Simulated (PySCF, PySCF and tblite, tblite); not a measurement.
# C₆H₇N₃: a path driven as rotation about a bond, and NMR exchange, part 2 of 2

PySCF and tblite. Atoms count from 0. The steps go on from the part before.

### 8 Shieldings: PBE0/pcSseg-1 in water

What the job is given:

```
{"job": {"kind": "nmr", "xc": "PBE0", "basis": "pcSseg-1", "solvent": "water", "pop": false}, "charge": 0, "multiplicity": 1}
C     -1.484840     0.326688    -1.619454
N     -0.761211    -0.412577    -0.597913
C     -1.233333    -1.782911    -0.483966
C      0.622222    -0.386740    -0.856337
C      1.489464     0.177615     0.000075
C      1.075053     0.782315     1.215324
N      0.768609     1.276269     2.200907
C      2.883033     0.205266    -0.257224
N      4.007978     0.225589    -0.468639
H     -1.368906    -0.109587    -2.623117
H     -2.540562     0.330319    -1.355563
H     -1.126129     1.354885    -1.636335
H     -2.291348    -1.760039    -0.230430
H     -0.692759    -2.280135     0.320208
H     -1.100919    -2.357420    -1.413225
H      0.993183    -0.840474    -1.781487
```

The program printed:

```text
coarse grid: 14048 points
cycle   1  E = -396.3990136608  dE =  1.359e+00  |g| = 5.632e-01  |ddm| = 3.864e+00
cycle   2  E = -396.1563030366  dE =  2.427e-01  |g| = 1.193e+00  |ddm| = 1.544e+00
cycle   3  E = -396.4728169653  dE = -3.165e-01  |g| = 9.427e-02  |ddm| = 1.046e+00
cycle   4  E = -396.4745133173  dE = -1.696e-03  |g| = 4.405e-02  |ddm| = 1.090e-01
cycle   5  E = -396.4749332211  dE = -4.199e-04  |g| = 1.149e-02  |ddm| = 3.831e-02
cycle   6  E = -396.4749605868  dE = -2.737e-05  |g| = 4.113e-03  |ddm| = 1.243e-02
cycle   7  E = -396.4749646068  dE = -4.020e-06  |g| = 9.802e-04  |ddm| = 4.001e-03
final grid: 137832 points
cycle   8  E = -396.5255744686  dE = -3.195e-05  |g| = 7.494e-03  |ddm| = 3.088e-02
cycle   9  E = -396.5255696157  dE =  4.853e-06  |g| = 8.763e-03  |ddm| = 1.470e-02
cycle  10  E = -396.5255881623  dE = -1.855e-05  |g| = 1.743e-03  |ddm| = 8.494e-03
cycle  11  E = -396.5255888490  dE = -6.867e-07  |g| = 3.844e-04  |ddm| = 1.481e-03
cycle  12  E = -396.5255888745  dE = -2.550e-08  |g| = 1.707e-04  |ddm| = 4.040e-04
cycle  13  E = -396.5255888800  dE = -5.493e-09  |g| = 5.634e-05  |ddm| = 1.635e-04
cycle  14  E = -396.5255888807  dE = -6.877e-10  |g| = 1.898e-05  |ddm| = 5.270e-05
converged SCF energy = -396.5255888807

GIAO shielding tensors (ppm)
atom      isotropic    diamagn.    paramagn.     s11        s22        s33       span
  0 C      142.066     246.932    -104.865    115.285    124.555    186.360     71.075
  1 N      196.306     323.433    -127.126    147.113    210.659    231.148     84.035
  2 C      142.063     246.930    -104.866    115.286    124.555    186.350     71.064
  3 C      -12.735     250.746    -263.482   -137.101    -18.011    116.905    254.007
  4 C       97.035     257.314    -160.279      6.834    137.942    146.328    139.494
  5 C       67.321     258.191    -190.870    -46.097    -44.954    293.014    339.111
  6 N      -40.701     342.732    -383.432   -196.823   -158.960    233.680    430.503
  7 C       65.357     255.980    -190.623    -48.247    -46.994    291.312    339.559
  8 N      -36.117     340.606    -376.722   -193.745   -163.214    248.609    442.354
  9 H       29.371      28.854       0.517     26.044     26.884     35.185      9.140
 10 H       28.717      29.891      -1.175     24.942     26.221     34.987     10.045
 11 H       29.191      30.373      -1.182     24.295     27.555     35.723     11.428
 12 H       28.717      29.892      -1.175     24.943     26.222     34.987     10.045
 13 H       29.190      30.372      -1.182     24.294     27.554     35.722     11.428
 14 H       29.371      28.854       0.517     26.044     26.885     35.185      9.141
 15 H       23.887      30.729      -6.841     20.577     23.579     27.507      6.930
```

Run time: 33 s. Hardware: 1 thread of Arm Neoverse V1, shared host; peak memory 0.91 GiB.

Key values: HOMO -7.13 eV, LUMO -2.35 eV; dipole 7.98 D.

Orbitals, density, ELF and potential are computed afterwards from the orbital file.

Frontier orbitals at PBE0/pcSseg-1, with the share of their density that lies nearest to each atom:

```
orbital  energy (eV)                                  lies on
   HOMO        -7.13          N1 62 %; H9, H14 about 8 % each
   LUMO        -2.35  C3 37 %; C4 16 %; N6, N8 about 9 % each
```

ELF in a plane through or near 6 of the atoms.

Values, 10 rows by 14 columns:
```
0.00 0.00 0.00 0.00 0.00 0.00 0.00 0.00 0.00 0.00 0.00 0.00 0.00 0.00
0.00 0.00 0.00 0.00 0.00 0.00 0.00 0.01 0.02 0.00 0.00 0.00 0.00 0.00
0.00 0.00 0.00 0.00 0.00 0.00 0.00 0.97 0.93 0.04 0.00 0.00 0.00 0.00
0.00 0.00 0.01 0.03 0.03 0.30 0.03 0.77 0.85 0.52 0.29 0.00 0.00 0.00
0.00 0.01 0.21 0.50 0.48 0.72 0.60 0.37 0.62 0.68 0.33 0.00 0.00 0.00
0.00 0.02 0.28 0.63 0.74 0.17 0.59 0.76 0.79 0.18 0.03 0.00 0.00 0.00
0.00 0.00 0.10 0.24 0.14 0.67 0.31 0.10 0.43 0.79 0.54 0.00 0.00 0.00
0.00 0.00 0.00 0.00 0.00 0.05 0.01 0.97 0.97 0.18 0.05 0.00 0.00 0.00
0.00 0.00 0.00 0.00 0.00 0.00 0.00 0.44 0.53 0.01 0.00 0.00 0.00 0.00
0.00 0.00 0.00 0.00 0.00 0.00 0.00 0.00 0.00 0.00 0.00 0.00 0.00 0.00
```
The map spans 12.9 Å across and 9.4 Å up, centred on the molecule. Atoms in the plane (x, y in Å): C0 (1.4, -1.2), N1 (0.7, 0.0), C2 (1.4, 1.2), C4 (-1.7, 0.0), H11 (0.8, -2.1), H13 (0.8, 2.1).

On the surface of density 0.002 e/bohr³ the electrostatic potential runs from -1.99 V near N6 to 2.20 V near H15.

### 9 Single-point energy, saddle of leg 1: PBE0/pcSseg-1 in water

What the job is given:

```
{"job": {"kind": "sp", "xc": "PBE0", "basis": "pcSseg-1", "solvent": "water", "pop": false}, "charge": 0, "multiplicity": 1}
C     -1.174390    -1.250569     0.500289
N     -0.783798    -0.439194    -0.642360
C     -1.426713     0.865867    -0.638878
C      0.615030    -0.356520    -0.798598
C      1.496077     0.207242     0.053655
C      1.153847     0.827158     1.281182
N      0.905695     1.334364     2.278464
C      2.883712     0.215317    -0.238698
N      4.003444     0.220700    -0.476716
H     -0.928946    -0.786120     1.465074
H     -2.250849    -1.406407     0.450201
H     -0.678158    -2.218072     0.434797
H     -2.503272     0.710860    -0.689420
H     -1.111771     1.419028    -1.522860
H     -1.196654     1.459319     0.256473
H      0.996745    -0.802973    -1.712604
```

The program printed:

```text
coarse grid: 14048 points
cycle   1  E = -396.3878165948  dE =  1.366e+00  |g| = 5.720e-01  |ddm| = 3.864e+00
cycle   2  E = -396.1307190987  dE =  2.571e-01  |g| = 1.223e+00  |ddm| = 1.616e+00
cycle   3  E = -396.4637368444  dE = -3.330e-01  |g| = 9.647e-02  |ddm| = 1.073e+00
cycle   4  E = -396.4654811827  dE = -1.744e-03  |g| = 4.621e-02  |ddm| = 1.114e-01
cycle   5  E = -396.4659424473  dE = -4.613e-04  |g| = 1.144e-02  |ddm| = 4.374e-02
cycle   6  E = -396.4659676951  dE = -2.525e-05  |g| = 5.260e-03  |ddm| = 1.264e-02
cycle   7  E = -396.4659739183  dE = -6.223e-06  |g| = 1.217e-03  |ddm| = 4.664e-03
final grid: 137832 points
cycle   8  E = -396.5164317040  dE = -4.053e-05  |g| = 7.469e-03  |ddm| = 3.988e-02
cycle   9  E = -396.5164269865  dE =  4.717e-06  |g| = 8.868e-03  |ddm| = 1.617e-02
cycle  10  E = -396.5164444378  dE = -1.745e-05  |g| = 2.211e-03  |ddm| = 9.210e-03
cycle  11  E = -396.5164454713  dE = -1.033e-06  |g| = 4.191e-04  |ddm| = 1.739e-03
cycle  12  E = -396.5164455048  dE = -3.353e-08  |g| = 1.629e-04  |ddm| = 5.178e-04
cycle  13  E = -396.5164455091  dE = -4.318e-09  |g| = 7.730e-05  |ddm| = 1.759e-04
cycle  14  E = -396.5164455104  dE = -1.245e-09  |g| = 2.591e-05  |ddm| = 7.028e-05
cycle  15  E = -396.5164455105  dE = -1.352e-10  |g| = 5.269e-06  |ddm| = 2.584e-05
converged SCF energy = -396.5164455105
```

Run time: 14 s. Hardware: 1 thread of Arm Neoverse V1, shared host; peak memory 0.68 GiB.

This run: HOMO -6.95 eV, LUMO -2.48 eV; dipole 5.98 D.

### 10 The path in numbers

What the job is given:

```
{"job": {"smiles": "CN(C)C=C(C#N)C#N", "charge": 0, "mult": 1, "motion": "rotation", "what": "enamine", "atoms": [3, 1], "drives": [{"terms": [["t", [4, 3, 1, 0], 0.25], ["t", [4, 3, 1, 2], 0.25], ["t", [15, 3, 1, 0], 0.25], ["t", [15, 3, 1, 2], 0.25]], "by": 180, "n": 12}], "flip": [3, 1], "study": "path", "level": {"kind": "nmr", "xc": "PBE0", "basis": "pcSseg-1", "solvent": "water"}, "fields": [80, 600, 800], "first": 1, "seed": 716, "kind": "path"}, "charge": 0, "multiplicity": 1}
C     -1.481272    -1.586950    -0.218325
N     -0.647683    -0.419489    -0.093236
C     -1.311532     0.827786     0.205011
C      0.678814    -0.500651    -0.210073
C      1.605951     0.498543    -0.083196
C      1.373385     1.851159     0.222596
N      1.247986     2.965527     0.473888
C      2.966547     0.174529    -0.266859
N      4.071327    -0.096677    -0.418234
H     -2.023162    -1.769214     0.713755
H     -2.209530    -1.447993    -1.021584
H     -0.876803    -2.462407    -0.445255
H     -2.387631     0.673163     0.192396
H     -1.056178     1.587922    -0.535548
H     -1.019867     1.201662     1.189204
H      1.062051    -1.487967    -0.438802
```

The program printed:

```text
stationary points (kcal/mol above the start)
  n  kind          group   xTB      DFT    lowest mode
  0  minimum      C1       0.00     0.00      20.7
  1  saddle       Cs      18.50    26.68    -191.2
  2  saddle       Cs      17.82    21.56    -136.8
  3  minimum      C1      -0.00     0.00      19.8

GFN2-xTB energies: T/K, barrier G, reaction G (kcal/mol), k forward, k back (1/s)
 150.00    17.22    -0.00   2.64e-13   2.62e-13
 200.00    17.39    -0.00   4.55e-07    4.5e-07
 250.00    17.57    -0.01    0.00262    0.00259
 298.15    17.76    -0.01      0.727      0.717
 350.00    17.96    -0.01       56.3       55.4
 400.00    18.16    -0.01    1.3e+03   1.28e+03
 500.00    18.58    -0.02    1.1e+05   1.08e+05

PBE0/pcSseg-1 + D3(BJ), IEF-PCM water energies: T/K, barrier G, reaction G (kcal/mol), k forward, k back (1/s)
 150.00    20.96    -0.00   9.12e-19   9.04e-19
 200.00    21.13    -0.00   3.43e-11   3.39e-11
 250.00    21.31    -0.01   1.23e-06   1.22e-06
 298.15    21.49    -0.01     0.0011    0.00108
 350.00    21.69    -0.01      0.207      0.204
 400.00    21.90    -0.01       9.07       8.93
 500.00    22.31    -0.02   1.85e+03   1.82e+03
```

Barriers by level (kcal/mol; entropies in cal/(mol K)). Zero-point and thermal terms come from xTB in every row. ΔG‡ leaves symmetry out; the rate counts one path and all 2 saddles; effective ΔG‡, where given, is the barrier that would give that rate by Eyring's equation alone:

```
                                level    ΔE‡  with zero-point    ΔH‡   ΔS‡  ΔG‡ (298 K)  ΔE of reaction  k at 298 K (1/s)  effective ΔG‡
                             GFN2-xTB  17.82            16.91  16.32  -4.8        17.76            0.00              0.73          17.64
PBE0/pcSseg-1 + D3(BJ), IEF-PCM water  21.56            20.64  20.05  -4.8        21.49            0.00            0.0011          21.49
```

Sites that the driver pairs across this motion, and where their lines would merge (no couplings; faster rotations or exchange between molecules can average them sooner):

```
nucleus                     sites: shielding (ppm)  proton frequency (MHz)  spread (Hz)  coalescence (K)  lines at 298 K
    13C                       C0: 138.6; C2: 147.2                      80          173              466               2
    13C                       C0: 138.6; C2: 147.2                     600         1299              511               2
    13C                       C0: 138.6; C2: 147.2                     800         1732              518               2
     1H  H9, H10, H11: 28.28; H12, H13, H14: 28.10                      80           15              420               2
     1H  H9, H10, H11: 28.28; H12, H13, H14: 28.10                     600          110              457               2
     1H  H9, H10, H11: 28.28; H12, H13, H14: 28.10                     800          146              462               2
```

### 11 Outcome

What follows sums up all 2 parts.

| quantity | value |
| --- | --- |
| barrier (PBE0/pcSseg-1 + D3(BJ), IEF-PCM water) | ΔE‡ 21.6, ΔG‡(298 K) 21.5 kcal/mol |
| barrier (GFN2-xTB) | ΔE‡ 17.8 kcal/mol |
| rate at 298 K | 0.0011 s⁻¹ |
| end of the path | the start, renumbered or mirrored |
| coalescence of 13C C0 | 518 K at 800 MHz |

In words: The barrier is 21.6 kcal/mol at the DFT level (xTB: 17.8); with thermal terms and the count of paths the DFT value gives a rate of 0.0011 s⁻¹ at 298 K. An error of 1.4 kcal/mol changes that rate tenfold. The 13C lines of C0 and its partners, 1732 Hz apart at 800 MHz, merge at 518 K, so by this path alone the exchange at 298 K is slow for them; other paths were not followed.
